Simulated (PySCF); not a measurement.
# One shape, several levels: CH3Cl2Pb− (SMILES [CH3][Pb-]([Cl])[Cl])

We compute a comparison of 6 runs (B3LYP/def2-SVP, BHLYP/def2-SVP, M06-2X/def2-SVP, r2SCAN/def2-SVP, revPBE/def2-SVP, wB97X/def2-SVP) of CH3Cl2Pb−. The job is set up through a Python script.

The results are computed with PySCF 2.14.0.

2 further runs of the same task are left out: 2 set aside as unsound or not needed.

### 1 The structure to begin with

CH3Cl2Pb−: 7 atoms, total charge -1, spin state singlet. SMILES: `[CH3][Pb-]([Cl])[Cl]`. The C1–H7 distance was set to 1.952 Å, away from the relaxed value. At this shape a bond of the SMILES string is far longer than usual.

Bond lengths: C1–Pb2 2.401 Å, Pb2–Cl3 2.608 Å, Pb2–Cl4 2.609 Å, C1–H5 1.091 Å, C1–H6 1.085 Å. Angles: C1–Pb2–Cl3 96.4°, C1–Pb2–Cl4 96.3°, Cl3–Pb2–Cl4 107.3°, Pb2–C1–H5 109.8°, Pb2–C1–H6 112.2°, H5–C1–H6 107.4°.

### 2 The energy at B3LYP/def2-SVP (core potential) (run 1)

The input, run.py:

```python
from pyscf import gto, dft

system = gto.Mole()
system.atom = '''
C     -1.752139     1.199602    -1.115789
Pb     2.396150     1.206065    -2.953888
Cl     4.067481    -2.759318    -0.550175
Cl     4.047185     5.181293    -0.551630
H     -3.167657     0.929258    -2.589133
H     -2.182184     2.966685    -0.168072
H     -2.203969    -1.506679     1.350852
'''
system.charge = -1
system.ecp = {'Pb': 'def2-svp'}
system.verbose = 4
system.unit = 'bohr'
system.max_memory = 1860
system.basis = 'def2-svp'
system.build()

mf = dft.RKS(system, xc='b3lyp')
mf.conv_tol = 1e-10
mf.grids.level = 5
mf.kernel()
if not mf.converged:
    mf = mf.newton().run(mf.mo_coeff, mf.mo_occ)

e_final = mf.e_tot
print(f'total energy: {e_final:.8f} hartree')
```

Command:

```console
$ OMP_NUM_THREADS=1 python run.py
```

The program printed:

```text
PySCF version 2.14.0

[... 83 lines left out ...]
converged SCF energy = -1153.00871238955
total energy: -1153.00871239 hartree
```

Run time: 19 s. Hardware: 1 thread of Intel Xeon Platinum 8488C (Sapphire Rapids), shared host; peak memory 0.48 GiB.

### 3 The energy at BHLYP/def2-SVP (core potential) (run 2)

The input, calc.py:

```python
from pyscf import gto, dft

mol = gto.M(
    atom='''
C     -1.752139     1.199602    -1.115789
Pb     2.396150     1.206065    -2.953888
Cl     4.067481    -2.759318    -0.550175
Cl     4.047185     5.181293    -0.551630
H     -3.167657     0.929258    -2.589133
H     -2.182184     2.966685    -0.168072
H     -2.203969    -1.506679     1.350852
''',
    basis='def2-svp',
    spin=0,
    ecp={'Pb': 'def2-svp'},
    verbose=4,
    max_memory=1860,
    unit='bohr',
    charge=-1,
)

myscf = dft.RKS(mol, xc='bhandhlyp')
myscf.conv_tol = 1e-10
myscf.grids.level = 5
myscf.kernel()
if not myscf.converged:
    myscf = myscf.newton().run(myscf.mo_coeff, myscf.mo_occ)

etot = myscf.e_tot
print(f'total energy: {etot:.8f} hartree')
```

Command:

```console
$ OMP_NUM_THREADS=1 python calc.py
```

The program printed:

```text
PySCF version 2.14.0

[... 83 lines left out ...]
converged SCF energy = -1152.74748015566
total energy: -1152.74748016 hartree
```

Run time: 18 s. Hardware: 1 thread of Intel Xeon Platinum 8488C (Sapphire Rapids), shared host; peak memory 0.47 GiB.

Run 3 isn't shown in full; the table further down has it.

### 4 A single-point energy at r2SCAN/def2-SVP (core potential) (run 4)

The input, run.py:

```python
from pyscf import gto, dft

mol = gto.M(
    atom='''
C     -0.927192     0.634802    -0.590450
Pb     1.267988     0.638222    -1.563130
Cl     2.152418    -1.460168    -0.291140
Cl     2.141678     2.741822    -0.291910
H     -1.676252     0.491742    -1.370110
H     -1.154762     1.569902    -0.088940
H     -1.166290    -0.797300     0.714840
''',
    max_memory=1860,
    charge=-1,
    basis='def2-svp',
    verbose=4,
    ecp={'Pb': 'def2-svp'},
    spin=0,
)

mf = dft.RKS(mol, xc='r2scan')
mf.grids.level = 5
mf.conv_tol = 1e-10
mf.kernel()
if not mf.converged:
    mf = mf.newton().run(mf.mo_coeff, mf.mo_occ)

energy = mf.e_tot
print('E = %.10f Eh' % energy)
```

Command:

```console
$ OMP_NUM_THREADS=1 python run.py
```

The program printed:

```text
PySCF version 2.14.0

[... 88 lines left out ...]
converged SCF energy = -1152.92042409875
E = -1152.9204240987 Eh
```

It took 33 s on 1 thread of Intel Xeon Platinum 8488C (Sapphire Rapids), shared host; peak memory 0.48 GiB.

Run 5 isn't shown in full; the table further down has it.

### 5 The energy at wB97X/def2-SVP (core potential) (run 6)

The input, run.py:

```python
from pyscf import gto, dft

mol = gto.M(
    atom='''
C   -0.927192   0.634802  -0.590450
Pb   1.267988   0.638222  -1.563130
Cl   2.152418  -1.460168  -0.291140
Cl   2.141678   2.741822  -0.291910
H   -1.676252   0.491742  -1.370110
H   -1.154762   1.569902  -0.088940
H   -1.166290  -0.797300   0.714840
''',
    basis='def2-svp',
    ecp={'Pb': 'def2-svp'},
    verbose=3,
    charge=-1,
    max_memory=1860,
)

myscf = dft.RKS(mol)
myscf.xc = 'wb97x'
myscf.conv_tol = 1e-10
myscf.grids.level = 5
myscf.kernel()
if not myscf.converged:
    myscf = myscf.newton().run(myscf.mo_coeff, myscf.mo_occ)

etot = myscf.e_tot
print('E(%s) = %.9f' % ('WB97X', etot))
```

Command:

```console
$ OMP_NUM_THREADS=1 python run.py
```

The program printed:

```text
converged SCF energy = -1152.92588304324
E(WB97X) = -1152.925883043
```

Wall time 27 s (1 thread of Intel Xeon Platinum 8488C (Sapphire Rapids), shared host); peak memory 0.48 GiB.

### 6 All runs side by side

```
run                             level   energy (Eh)  HOMO energy (eV)  LUMO energy (eV)  HOMO–LUMO gap (eV)  wall time
  1   B3LYP/def2-SVP (core potential)  -1153.008712             -1.62              2.42                4.05       19 s
  2   BHLYP/def2-SVP (core potential)  -1152.747480             -2.75              3.53                6.27       18 s
  3  M06-2X/def2-SVP (core potential)  -1152.723912             -2.90              3.43                6.33       29 s
  4  r2SCAN/def2-SVP (core potential)  -1152.920424             -1.10              1.83                2.93       33 s
  5  revPBE/def2-SVP (core potential)  -1152.810185             -0.74              1.83                2.57       19 s
  6   wB97X/def2-SVP (core potential)  -1152.925883             -3.93              4.60                8.53       27 s
```

### 7 What came out

| quantity | value |
| --- | --- |
| run 6: total energy | -1152.92588 Eh |
| run 6: HOMO energy | -3.93 eV |
| run 6: LUMO energy | 4.60 eV |
| run 6: HOMO–LUMO gap (to an unbound level, set by the basis) | 8.53 eV |

In words: The HOMO–LUMO gap runs from 2.57 eV (revPBE/def2-SVP) to 8.53 eV (wB97X/def2-SVP). The empty levels of an anion lie above zero and hang on the basis. Totals of different functionals can't be ranked against each other. All runs together took 2.4 min, the longest 33 s.
